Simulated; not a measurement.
# Sr2C3: a trial structure relaxed, part 4 of 4

Where does Sr2C3 go from the start given, corundum type (R-3c, No. 167)?

DFT PBE, scalar-relativistic, plane waves, PAW.

### Step 5. Full relaxation

Input file input.yaml:

```yaml
crystal:
  lattice:
    - [2.8714659683, 1.6578416498, 6.5693736525]
    - [-2.8714659683, 1.6578416498, 6.5693736525]
    - [0.0, -3.3156832996, 6.5693736525]
  atoms:
    - { symbol: Sr, position: [0.8866400041, 0.8866400041, 0.8866400041] }
    - { symbol: Sr, position: [0.6133599959, 0.6133599959, 0.6133599959] }
    - { symbol: Sr, position: [0.1133599959, 0.1133599959, 0.1133599959] }
    - { symbol: Sr, position: [0.3866400041, 0.3866400041, 0.3866400041] }
    - { symbol: C, position: [0.8988897249, 0.6011102751, 0.75] }
    - { symbol: C, position: [0.75, 0.8988897249, 0.6011102751] }
    - { symbol: C, position: [0.6011102751, 0.75, 0.8988897249] }
    - { symbol: C, position: [0.1011102751, 0.3988897249, 0.25] }
    - { symbol: C, position: [0.25, 0.1011102751, 0.3988897249] }
    - { symbol: C, position: [0.3988897249, 0.25, 0.1011102751] }
basis:
  ecutwfc: 420
kpoints:
  mp_grid: { grid: [12, 12, 12] }
hamiltonian:
  xc: pbe
scf:
  occupations: { method: gaussian, width: 0.1 }
output:
  forces: true
  stress: true
  eigenvalues: true
relax:
  adjacent_minimum: "off"
  f_tol: 0.01
  max_steps: 80
  cell: { stress_tol: 0.05 }
```

Started as:

```sh
$ dft run input.yaml --threads 1 --pin off --max-ram 2560MiB --backend cpu --events-out ev --progress --plain --runs-dir out
```

What it wrote:

```text
Warning: RAYON_NUM_THREADS=1 ignored (pool sized by the plan → 1); use --threads N
[... 9 set-up lines as earlier in the session ...]
Crystal: 10 atoms, lattice volume = 187.638 Å³
Basis set: ecut = 420 eV, 3729 PW (Γ), exchange–correlation on 100×100×100 points (8 copies of the dense FFT grid, shifted against one another)
Bands: 42, of which v1, the nominal top of the filled ones, is band 32 counted from 1 (31 counted from 0)
[... 2 set-up lines as earlier in the session ...]
k-points: 189 of 1728
[... 8 set-up lines as earlier in the session ...]
SCF iter   1: F=—  HF=-15678.578464 eV  |F-HF|=—  |Δ(HF+E_count)|=         —  Δρ=7.03e-3  dr2=1.16e-1  ethr=1.77e-3  ⟨swp⟩=11.4  Hψ=49006  notcnv=0  defer=21
preconditioner: auto → Kerker (q_TF=auto, 2.281 Å⁻¹)  [metal: Δε(μ)=0.003 eV  Ē_g=13.461 eV  σ=0.100 eV  W_gap=0.02  n_scr=34 (ndim 8)  ℏωp=20.3 eV  f_vac=0.000  D(μ)=2.45/eV (n_scr^D=14)]
SCF iter   2: F=—  HF=-15678.562449 eV  |F-HF|=—  |Δ(HF+E_count)|=   1.60e-2  Δρ=3.95e-3  dr2=4.36e-2  ethr=1.82e-4  ⟨swp⟩=2.0  Hψ=10958  notcnv=0  defer=25
SCF iter   3: F=—  HF=-15678.554308 eV  |F-HF|=—  |Δ(HF+E_count)|=   8.14e-3  Δρ=7.71e-4  dr2=1.43e-3  ethr=6.81e-5  ⟨swp⟩=2.0  Hψ=10050  notcnv=0  defer=25
SCF iter   4: F=—  HF=-15678.554397 eV  |F-HF|=—  |Δ(HF+E_count)|=   8.82e-5  Δρ=2.81e-4  dr2=3.76e-4  ethr=2.24e-6  ⟨swp⟩=2.0  Hψ=10248  notcnv=0  defer=25
SCF iter   5: F=—  HF=-15678.554439 eV  |F-HF|=—  |Δ(HF+E_count)|=   4.27e-5  Δρ=1.10e-4  dr2=4.30e-5  ethr=5.87e-7  ⟨swp⟩=3.0  Hψ=13063  notcnv=0  defer=25
SCF iter   6: F=—  HF=-15678.554532 eV  |F-HF|=—  |Δ(HF+E_count)|=   9.23e-5  Δρ=2.90e-5  dr2=2.54e-6  ethr=6.71e-8  ⟨swp⟩=2.0  Hψ=9492  notcnv=0  defer=175
SCF iter   7: F=—  HF=-15678.554532 eV  |F-HF|=—  |Δ(HF+E_count)|=   5.59e-7  Δρ=8.94e-6  dr2=2.09e-7  ethr=3.97e-9  ⟨swp⟩=2.2  Hψ=12148  notcnv=0  defer=205
SCF iter   8: F=-15678.554532 eV  HF=-15678.554532 eV  |F-HF|=1.50e-8  |Δ(HF+E_count)|=   8.79e-8  Δρ=2.70e-6  dr2=1.73e-8  ethr=1.56e-10  ⟨swp⟩=12.8  Hψ=41502  notcnv=0
SCF 1 converged in 8 iterations: F = -15678.554532 eV  dr2 = 1.73e-8
relax step   1: F+E_penalty+E_count = -15678.55453229 eV  Δ(F+E_penalty+E_count) = +0.000e0 eV  max|allowed force component| = 1.558e-2 eV/Å  Δτ_max = 0.0000 Å  P = +0.128 GPa  Ω = 187.638 Å³  (8 SCF iters, dr2 threshold 1.00e-7 eV, accepted)
Crystal: 10 atoms, lattice volume = 188.629 Å³
Basis set: ecut = 420 eV, 3755 PW (Γ), exchange–correlation on 100×100×100 points (8 copies of the dense FFT grid, shifted against one another)
[... 2 set-up lines as earlier in the session ...]
iter 1 solved again at ethr=2.01e-6 eV; its pass at ethr=3.10e-3 eV (dr2=1.28e-3 eV) is discarded
SCF iter   1: F=—  HF=-15678.553573 eV  |F-HF|=—  |Δ(HF+E_count)|=         —  Δρ=5.42e-4  dr2=1.15e-3  ethr=2.01e-6  ⟨swp⟩=3.1  Hψ=43146  notcnv=0
preconditioner: auto → Kerker (q_TF=auto, 2.279 Å⁻¹)  [metal: Δε(μ)=0.004 eV  Ē_g=13.480 eV  σ=0.100 eV  W_gap=0.02  n_scr=34 (ndim 8)  ℏωp=20.2 eV  f_vac=0.000  D(μ)=2.50/eV (n_scr^D=14)]
SCF iter   2: F=—  HF=-15678.553408 eV  |F-HF|=—  |Δ(HF+E_count)|=   1.65e-4  Δρ=2.68e-4  dr2=3.49e-4  ethr=1.80e-6  ⟨swp⟩=1.8  Hψ=8152  notcnv=0
SCF iter   3: F=—  HF=-15678.553347 eV  |F-HF|=—  |Δ(HF+E_count)|=   6.16e-5  Δρ=7.07e-5  dr2=3.03e-5  ethr=5.46e-7  ⟨swp⟩=2.0  Hψ=9758  notcnv=0
SCF iter   4: F=—  HF=-15678.553431 eV  |F-HF|=—  |Δ(HF+E_count)|=   8.40e-5  Δρ=2.35e-5  dr2=1.72e-6  ethr=4.74e-8  ⟨swp⟩=3.0  Hψ=13577  notcnv=0
iter 5 did not close the SCF: its close was put off for the readings that it lacked (scf_convergence_deferred on its scf_iter line)
SCF iter   5: F=-15678.553431 eV  HF=-15678.553430 eV  |F-HF|=1.06e-8  |Δ(HF+E_count)|=   2.55e-8  Δρ=6.16e-6  dr2=1.26e-7  ethr=2.69e-9  ⟨swp⟩=2.3  Hψ=10860  notcnv=0
SCF iter   6: F=-15678.553431 eV  HF=-15678.553431 eV  |F-HF|=5.84e-9  |Δ(HF+E_count)|=   1.67e-8  Δρ=1.79e-6  dr2=8.06e-9  ethr=1.96e-10  ⟨swp⟩=4.9  Hψ=39213  notcnv=0
SCF 2 converged in 6 iterations: F = -15678.553431 eV  dr2 = 8.06e-9
relax step   2: F+E_penalty+E_count = -15678.55343052 eV  Δ(F+E_penalty+E_count) = +1.102e-3 eV  max|allowed force component| = 3.883e-2 eV/Å  Δτ_max = 0.0030 Å  P = -0.158 GPa  Ω = 188.629 Å³  energy of the carried Pulay correction = -9.528e-4 eV  (6 SCF iters, dr2 threshold 1.87e-7 eV, rejected (line search))
Crystal: 10 atoms, lattice volume = 188.026 Å³
Basis set: ecut = 420 eV, 3749 PW (Γ), exchange–correlation on 100×100×100 points (8 copies of the dense FFT grid, shifted against one another)
iter 1 solved again at ethr=8.53e-7 eV; its pass at ethr=3.10e-3 eV (dr2=5.46e-4 eV) is discarded
SCF iter   1: F=—  HF=-15678.554639 eV  |F-HF|=—  |Δ(HF+E_count)|=         —  Δρ=3.59e-4  dr2=5.49e-4  ethr=8.53e-7  ⟨swp⟩=3.2  Hψ=43402  notcnv=0
preconditioner: auto → Kerker (q_TF=auto, 2.280 Å⁻¹)  [metal: Δε(μ)=0.011 eV  Ē_g=13.490 eV  σ=0.100 eV  W_gap=0.06  n_scr=34 (ndim 8)  ℏωp=20.3 eV  f_vac=0.000  D(μ)=2.52/eV (n_scr^D=14)]
SCF iter   2: F=—  HF=-15678.554562 eV  |F-HF|=—  |Δ(HF+E_count)|=   7.73e-5  Δρ=1.86e-4  dr2=1.84e-4  ethr=8.53e-7  ⟨swp⟩=1.1  Hψ=7972  notcnv=0
SCF iter   3: F=—  HF=-15678.554523 eV  |F-HF|=—  |Δ(HF+E_count)|=   3.86e-5  Δρ=4.82e-5  dr2=1.43e-5  ethr=2.87e-7  ⟨swp⟩=2.3  Hψ=9996  notcnv=0
SCF iter   4: F=—  HF=-15678.554540 eV  |F-HF|=—  |Δ(HF+E_count)|=   1.61e-5  Δρ=1.59e-5  dr2=6.81e-7  ethr=2.23e-8  ⟨swp⟩=2.6  Hψ=13017  notcnv=0
SCF iter   5: F=—  HF=-15678.554603 eV  |F-HF|=—  |Δ(HF+E_count)|=   6.30e-5  Δρ=4.29e-6  dr2=5.94e-8  ethr=1.06e-9  ⟨swp⟩=2.6  Hψ=12440  notcnv=0
SCF iter   6: F=—  HF=-15678.554603 eV  |F-HF|=—  |Δ(HF+E_count)|=   1.80e-8  Δρ=1.31e-6  dr2=5.21e-9  ethr=9.28e-11  ⟨swp⟩=2.4  Hψ=12597  notcnv=0
SCF iter   7: F=—  HF=-15678.554603 eV  |F-HF|=—  |Δ(HF+E_count)|=   3.35e-9  Δρ=3.67e-7  dr2=3.01e-10  ethr=8.15e-12  ⟨swp⟩=3.0  Hψ=14353  notcnv=0
SCF iter   8: F=-15678.554603 eV  HF=-15678.554603 eV  |F-HF|=2.18e-11  |Δ(HF+E_count)|=  4.18e-10  Δρ=8.83e-8  dr2=1.45e-11  ethr=1.00e-12  ⟨swp⟩=6.2  Hψ=32004  notcnv=0
SCF 3 converged in 8 iterations: F = -15678.554603 eV  dr2 = 1.45e-11
relax step   3: F+E_penalty+E_count = -15678.55460257 eV  Δ(F+E_penalty+E_count) = -7.027e-5 eV  max|allowed force component| = 5.443e-3 eV/Å  Δτ_max = 0.0008 Å  P = +0.034 GPa  Ω = 188.026 Å³  energy of the carried Pulay correction = -3.734e-4 eV  (8 SCF iters, accepted)
Crystal: 10 atoms, lattice volume = 188.325 Å³
iter 1 solved again at ethr=3.17e-7 eV; its pass at ethr=3.10e-3 eV (dr2=2.03e-4 eV) is discarded
SCF iter   1: F=—  HF=-15678.554330 eV  |F-HF|=—  |Δ(HF+E_count)|=         —  Δρ=3.04e-4  dr2=1.77e-4  ethr=3.17e-7  ⟨swp⟩=3.0  Hψ=43186  notcnv=0
preconditioner: auto → Kerker (q_TF=auto, 2.279 Å⁻¹)  [metal: Δε(μ)=0.004 eV  Ē_g=13.487 eV  σ=0.100 eV  W_gap=0.02  n_scr=34 (ndim 8)  ℏωp=20.2 eV  f_vac=0.000  D(μ)=2.52/eV (n_scr^D=14)]
SCF iter   2: F=—  HF=-15678.554309 eV  |F-HF|=—  |Δ(HF+E_count)|=   2.11e-5  Δρ=1.78e-4  dr2=6.65e-5  ethr=2.77e-7  ⟨swp⟩=1.0  Hψ=7938  notcnv=0
SCF iter   3: F=—  HF=-15678.554325 eV  |F-HF|=—  |Δ(HF+E_count)|=   1.57e-5  Δρ=2.88e-5  dr2=1.33e-6  ethr=1.04e-7  ⟨swp⟩=2.1  Hψ=13084  notcnv=0
SCF iter   4: F=—  HF=-15678.554384 eV  |F-HF|=—  |Δ(HF+E_count)|=   5.93e-5  Δρ=7.41e-6  dr2=1.16e-7  ethr=2.08e-9  ⟨swp⟩=2.4  Hψ=14069  notcnv=0
iter 5 did not close the SCF: its close was put off for the readings that it lacked (scf_convergence_deferred on its scf_iter line)
SCF iter   5: F=-15678.554384 eV  HF=-15678.554384 eV  |F-HF|=7.00e-9  |Δ(HF+E_count)|=   9.46e-8  Δρ=2.06e-6  dr2=1.26e-8  ethr=1.81e-10  ⟨swp⟩=3.0  Hψ=13886  notcnv=0
SCF iter   6: F=-15678.554384 eV  HF=-15678.554384 eV  |F-HF|=1.96e-10  |Δ(HF+E_count)|=   8.46e-9  Δρ=5.45e-7  dr2=1.05e-9  ethr=1.96e-11  ⟨swp⟩=5.0  Hψ=35566  notcnv=0
SCF 4 converged in 6 iterations: F = -15678.554384 eV  dr2 = 1.05e-9
relax step   4: F+E_penalty+E_count = -15678.55438392 eV  Δ(F+E_penalty+E_count) = +2.186e-4 eV  max|allowed force component| = 5.708e-3 eV/Å  Δτ_max = 0.0046 Å  P = +0.007 GPa  Ω = 188.325 Å³  energy of the carried Pulay correction = -6.610e-4 eV  (6 SCF iters, dr2 threshold 1.75e-8 eV, accepted)
[... 1 set-up line as earlier in the session ...]
iter 1 solved again at ethr=8.22e-7 eV; its pass at ethr=3.10e-3 eV (dr2=5.26e-4 eV) is discarded
SCF iter   1: F=—  HF=-15678.554955 eV  |F-HF|=—  |Δ(HF+E_count)|=         —  Δρ=1.38e-5  dr2=8.26e-8  ethr=8.22e-7  ⟨swp⟩=4.0  Hψ=67604  notcnv=0
eigensolver tolerance schedule: the retry pair's looser diagonalisation over-reported the residual by 6363.98 of it (diagonalisation noise at an unbounded share of the residual, at the tolerance the schedule requests for it); recorded, not acted on — ethr = c·dr2/N_el stays at c = 1.0e-1
preconditioner: auto → Kerker (q_TF=auto, 2.279 Å⁻¹)  [metal: Δε(μ)=0.004 eV  Ē_g=13.486 eV  σ=0.100 eV  W_gap=0.03  n_scr=34 (ndim 8)  ℏωp=20.2 eV  f_vac=0.000  D(μ)=2.52/eV (n_scr^D=14)]
SCF iter   2: F=—  HF=-15678.555043 eV  |F-HF|=—  |Δ(HF+E_count)|=   8.78e-5  Δρ=7.62e-6  dr2=1.42e-8  ethr=1.29e-10  ⟨swp⟩=4.0  Hψ=21840  notcnv=0
SCF iter   3: F=—  HF=-15678.555043 eV  |F-HF|=—  |Δ(HF+E_count)|=   9.16e-8  Δρ=2.94e-6  dr2=2.36e-9  ethr=2.22e-11  ⟨swp⟩=2.0  Hψ=13251  notcnv=0
iter 4 did not close the SCF: its close was put off for the readings that it lacked (scf_convergence_deferred on its scf_iter line)
SCF iter   4: F=-15678.555043 eV  HF=-15678.555043 eV  |F-HF|=1.09e-11  |Δ(HF+E_count)|=   1.54e-8  Δρ=2.19e-7  dr2=8.09e-11  ethr=3.69e-12  ⟨swp⟩=2.0  Hψ=13258  notcnv=0
iter 5 did not close the SCF: its close was put off for the readings that it lacked (scf_convergence_deferred on its scf_iter line)
SCF iter   5: F=-15678.555043 eV  HF=-15678.555043 eV  |F-HF|=0.00e0  |Δ(HF+E_count)|=  3.27e-11  Δρ=6.32e-8  dr2=1.38e-11  ethr=1.00e-12  ⟨swp⟩=1.0  Hψ=7938  notcnv=0
iter 6 did not close the SCF: its close was put off for the readings that it lacked (scf_convergence_deferred on its scf_iter line)
SCF iter   6: F=-15678.555043 eV  HF=-15678.555043 eV  |F-HF|=1.82e-12  |Δ(HF+E_count)|=  3.64e-12  Δρ=1.07e-8  dr2=4.04e-13  ethr=1.00e-12  ⟨swp⟩=1.0  Hψ=7938  notcnv=0
iter 7 did not close the SCF: its close was put off for the readings that it lacked (scf_convergence_deferred on its scf_iter line)
SCF iter   7: F=-15678.555043 eV  HF=-15678.555043 eV  |F-HF|=7.28e-12  |Δ(HF+E_count)|=  9.09e-12  Δρ=5.30e-9  dr2=5.69e-14  ethr=1.00e-12  ⟨swp⟩=1.0  Hψ=7938  notcnv=0
SCF iter   8: F=-15678.555043 eV  HF=-15678.555043 eV  |F-HF|=7.28e-12  |Δ(HF+E_count)|=  1.09e-11  Δρ=2.56e-9  dr2=1.43e-14  ethr=1.00e-12  ⟨swp⟩=3.6  Hψ=22046  notcnv=0
SCF 5 converged in 8 iterations: F = -15678.555043 eV  dr2 = 1.43e-14
relax step   5: F+E_penalty+E_count = -15678.55504315 eV  Δ(F+E_penalty+E_count) = -6.592e-4 eV  max|allowed force component| = 5.672e-3 eV/Å  Δτ_max = 0.0000 Å  P = +0.012 GPa  Ω = 188.325 Å³  stress off target by 1.73e-2 GPa  SCF on the basis re-selected at this cell (its energy is not comparable with the rows above)  (8 SCF iters)
basis re-selected at this cell: Δ(F+E_penalty+E_count) = -6.592e-4 eV, ΔP = +0.005 GPa vs the last step (what re-selecting the basis moved, of the pressure what is left beyond the Pulay correction that the steps carried, after the strain that the cell walked since its last selection, with what the two solves' SCF thresholds leave and, on support functions, any second-order correction that the steps lacked; it is no measure of the basis error at this ecutwfc). This SCF's stress stands 1.73e-2 GPa from its target on what of the cell is left free (relax.cell.stress_tol is 5.00e-2 GPa) and its largest allowed force component is 5.67e-3 eV/Å (relax.f_tol is 1.00e-2 eV/Å): within both
SCF converged after 8 iterations
Free energy (F): -15678.555043 eV
Harris-Foulkes:  -15678.555043 eV  (|F-HF|=7.28e-12)
Internal energy: -15678.542462 eV  (E = F + TS)
E sigma→0 (E₀):  -15678.548753 eV
Entropy (-TS):   -0.012581 eV (-1.258 meV/atom)
Fermi energy:    8.234848 eV
--- Per-component energies (eV) ---
  E_band       = -364.031144
  E_kinetic    = 1511.197869
  E_local      = -3391.051988  (includes V_loc(G=0)·N_el)
  E_nonlocal   = 968.786399
  E_hartree    = 875.156246
  E_xc         = -981.807331
  E_vxc        = -1005.603723  (∫ρ·V_xc dr)
  E_paw        = -11370.308270  (= ΣΔE_a)
  E_vpaw       = -197.672223  (= ΣTr[D̂ρ^β])
  E_aug_tail   = 0.000032  (compensation charges beyond the density's cutoff)
  E_ewald      = -3290.515420
  E_smearing   = -0.012581  (= −TS)
  E_closure    = 0.000000  (closes the sum)
  Σ components = -15678.555043   (vs F -15678.555043, Δ=0.00e0)
--- Forces (eV/Å), atoms counted from 1 ---
  atom   1  Sr     0.00000000    -0.00000000     0.00567199
  atom   2  Sr     0.00000000    -0.00000000    -0.00567199
  atom   3  Sr    -0.00000000     0.00000000    -0.00567199
  atom   4  Sr    -0.00000000     0.00000000     0.00567199
  atom   5  C      0.00158266     0.00000000     0.00000000
  atom   6  C     -0.00079133     0.00137063     0.00000000
  atom   7  C     -0.00079133    -0.00137063    -0.00000000
  atom   8  C     -0.00158266     0.00000000    -0.00000000
  atom   9  C      0.00079133    -0.00137063     0.00000000
  atom  10  C      0.00079133     0.00137063     0.00000000
  max |Σ_I F_I| component: 1.73e-17 eV/Å
--- Stress (GPa, compression-positive) ---
        0.009340      -0.000000       0.000000
       -0.000000       0.009340       0.000000
        0.000000       0.000000       0.017274
  P = ⅓ Tr σ = 0.0120 GPa (0.120 kbar)
--- Band table (eV; the first three rows and the last of 189) ---
  k-point 0: bands = ["-26.9769", "-26.9439", "-26.8873", "-26.8662", "-10.0758", "-9.8650", "-9.2683", "-9.2683", "-9.1884", "-9.1884", "-9.1880", "-8.9932", "-8.9932", "-8.9787", "-8.8024", "-8.8024", "-8.6625", "-8.3384", "0.1448", "0.1448", "0.3183", "0.3183", "2.7884", "2.7950", "2.9701", "3.8890", "6.0914", "6.0914", "6.3063", "6.3063", "8.0186", "8.0186", "9.0615", "9.0615", "9.2241", "10.1276", "11.3489", "11.3489", "11.8467", "11.8467", "11.9989", "11.9989"]
  k-point 1: bands = ["-26.9751", "-26.9432", "-26.8882", "-26.8678", "-10.0836", "-9.8762", "-9.2721", "-9.2581", "-9.2435", "-9.2018", "-9.1462", "-8.9834", "-8.9777", "-8.9616", "-8.8418", "-8.8008", "-8.6194", "-8.3410", "0.1316", "0.1565", "0.3022", "0.3237", "2.7931", "2.8368", "2.9856", "3.9165", "6.0543", "6.0746", "6.2651", "6.2844", "8.0235", "8.0335", "8.7483", "9.0310", "9.5831", "10.0465", "11.3499", "11.4219", "11.7802", "11.8723", "11.9956", "12.0276"]
  k-point 2: bands = ["-26.9700", "-26.9411", "-26.8909", "-26.8724", "-10.1039", "-9.9101", "-9.2934", "-9.2811", "-9.2355", "-9.2205", "-9.1100", "-9.0039", "-8.9423", "-8.8998", "-8.8969", "-8.7969", "-8.5487", "-8.3483", "0.1017", "0.1891", "0.2609", "0.3383", "2.7895", "2.8987", "3.0975", "3.9858", "5.9526", "6.0250", "6.1524", "6.2230", "8.0194", "8.0791", "8.4212", "8.9608", "9.9154", "10.0353", "11.3148", "11.3774", "11.6871", "11.9355", "11.9370", "12.2292"]
  k-point 188: bands = ["-26.9618", "-26.9618", "-26.8754", "-26.8754", "-9.9849", "-9.9849", "-9.2444", "-9.2444", "-9.2444", "-9.2444", "-9.1002", "-9.1002", "-8.8818", "-8.8818", "-8.8818", "-8.8818", "-8.4638", "-8.4638", "0.2379", "0.2379", "0.2379", "0.2379", "2.5197", "2.5197", "3.6472", "3.6472", "6.1871", "6.1871", "6.1871", "6.1871", "8.2445", "8.2445", "8.2445", "8.2445", "10.0273", "10.0273", "12.0748", "12.0748", "12.0748", "12.0748", "12.8270", "12.8270"]
--- Relaxed structure (4 steps of the walk, 3 accepted, 1 SCFs on fresh bases) ---
  F+E_penalty+E_count = -15678.55504315 eV   max|allowed force component| = 5.672e-3 eV/Å   (the final SCF, on the basis selected at the relaxed cell)
  cell:  # Å, volume = 188.3250 Å³
    - [2.870195819745538, 1.657108329157025, 6.599247267085278]
    - [-2.870195819745538, 1.657108329157025, 6.599247267085278]
    - [-4.281001446228723e-34, -3.31421665831405, 6.599247267085278]
  atoms:
    - { symbol: Sr, position: [0.8863686459934158, 0.8863686459934158, 0.8863686459934158] }
    - { symbol: Sr, position: [0.6136313540065842, 0.6136313540065842, 0.6136313540065842] }
    - { symbol: Sr, position: [0.11363135400658415, 0.11363135400658415, 0.11363135400658415] }
    - { symbol: Sr, position: [0.38636864599341586, 0.38636864599341586, 0.38636864599341586] }
    - { symbol: C, position: [0.8989799871967614, 0.6010200128032386, 0.75] }
    - { symbol: C, position: [0.75, 0.8989799871967614, 0.6010200128032386] }
    - { symbol: C, position: [0.6010200128032386, 0.75, 0.8989799871967614] }
    - { symbol: C, position: [0.10102001280323858, 0.39897998719676153, 0.25000000000000006] }
    - { symbol: C, position: [0.24999999999999994, 0.1010200128032385, 0.3989799871967614] }
    - { symbol: C, position: [0.3989799871967614, 0.24999999999999994, 0.10102001280323852] }
```

Wall time 6.7 min (1 thread of Arm Neoverse V2, shared host); peak memory 1.2 GiB.

The steps of the relaxation:

```
step  E - E(step 1) (eV/cell)  largest force component (eV/Å)  pressure (GPa)  volume (Å³)
   1                   0.0000                          0.0156            0.13       187.64
   2                   0.0011                          0.0388           -0.16       188.63
   3                  -0.0001                          0.0054            0.03       188.03
   4                   0.0001                          0.0057            0.01       188.33
   5                  -0.0005                          0.0057            0.01       188.33
```

Step 1 is the start. Step 5 repeats the geometry before it on a plane-wave basis chosen anew for that cell, so its energy need not be comparable with the rows above. Step 2 was tried and not accepted.

Lengths and angles in the start's conventional setting:

|  | before | after | change |
| --- | --- | --- | --- |
| a (Å) | 5.743 | 5.740 | 0.0 % |
| b (Å) | 5.743 | 5.740 | 0.0 % |
| c (Å) | 19.708 | 19.798 | +0.5 % |
| volume (Å³/atom) | 18.76 | 18.83 | +0.4 % |
| shortest distance (Å) | 1.481 | 1.481 | 0.0 % |
| space group (0.01 Å) | R-3c | R-3c | same |

Forces and stress were held to the start's 12 operations: a distortion of lower symmetry was not tested.

### Step 6. Changed: xc revpbe, occupations.method tetrahedron_uncorrected, mixing.algorithm msr1, mixing.beta 0.1, mixing.ndim 2, ecutwfc left out, width left out

Input file input.yaml:

```yaml
crystal:
  lattice:
    - [2.8701958197, 1.6571083292, 6.5992472671]
    - [-2.8701958197, 1.6571083292, 6.5992472671]
    - [0.0, -3.3142166583, 6.5992472671]
  atoms:
    - { symbol: Sr, position: [0.886368646, 0.886368646, 0.886368646] }
    - { symbol: Sr, position: [0.613631354, 0.613631354, 0.613631354] }
    - { symbol: Sr, position: [0.113631354, 0.113631354, 0.113631354] }
    - { symbol: Sr, position: [0.386368646, 0.386368646, 0.386368646] }
    - { symbol: C, position: [0.8989799872, 0.6010200128, 0.75] }
    - { symbol: C, position: [0.75, 0.8989799872, 0.6010200128] }
    - { symbol: C, position: [0.6010200128, 0.75, 0.8989799872] }
    - { symbol: C, position: [0.1010200128, 0.3989799872, 0.25] }
    - { symbol: C, position: [0.25, 0.1010200128, 0.3989799872] }
    - { symbol: C, position: [0.3989799872, 0.25, 0.1010200128] }
kpoints:
  mp_grid: { grid: [12, 12, 12] }
hamiltonian:
  xc: revpbe
scf:
  occupations: { method: tetrahedron_uncorrected }
  mixing: { algorithm: msr1, beta: 0.1, ndim: 2 }
output:
  forces: true
  eigenvalues: true
  stress: true
```

Started as:

```sh
$ dft run input.yaml --threads 1 --pin off --max-ram 2560MiB --backend cpu --events-out ev --progress --plain --runs-dir out
```

What it wrote, shortened:

```text
Warning: RAYON_NUM_THREADS=1 ignored (pool sized by the plan → 1); use --threads N
[...]
[... 3 set-up lines as earlier in the session ...]
Functional definition: revPBE
[...]
Crystal: 10 atoms, lattice volume = 188.325 Å³
[...]
  atom   5  C      0.17961120    -0.00000000     0.00000000
  atom   6  C     -0.08980560     0.15554786    -0.00000000
  atom   7  C     -0.08980560    -0.15554786     0.00000000
  atom   8  C     -0.17961120     0.00000000    -0.00000000
[...]
--- Stress (GPa, compression-positive) ---
        1.876114       0.000000      -0.000000
        0.000000       1.876114      -0.000000
       -0.000000      -0.000000       1.323435
  P = ⅓ Tr σ = 1.6919 GPa (16.919 kbar)
--- Band table (eV; the first three rows and the last of 189) ---
[...]
```

It took 79 s on 1 thread of Arm Neoverse V2, shared host; peak memory 1.1 GiB.

| run | ending | energy change | pressure (GPa) | gap (eV) | force (eV/Å) | cycles | time |
| --- | --- | --- | --- | --- | --- | --- | --- |
| step 5 | converged | - | 0.0 | 0.00 | 0.01 | - | 6.7 min |
| variant | converged | not comparable | 1.7 | 0.00 | 0.18 | 10 | 79 s |

After a change of functional the difference of the totals has no physical meaning; the pressure goes from 0.0 to 1.7 GPa and the largest force goes from 0.01 to 0.18 eV/Å. The smearing changed too.

### Step 7. Results

What follows sums up all 4 parts. Changes of volume or cell count from the first structure of part 1.

Formation energies count from the elements, computed with the same settings in runs not shown here.

| quantity | value |
| --- | --- |
| cell (conventional) | a = 5.740 Å, b = 5.740 Å, c = 19.798 Å, α = 90.00°, β = 90.00°, γ = 120.00° |
| space group | R-3c (No. 167) |
| volume | 18.83 Å³/atom |
| gap on the mesh | none (metal) |
| formation energy from the elements | +0.400 eV/atom |

**Reading.** The space group stayed R-3c, and from the first guess the volume went from 17.89 to 18.83 Å³/atom. The formation energy of +0.40 eV/atom is positive, so the elements lie lower than this structure; another structure of the compound can lie lower.
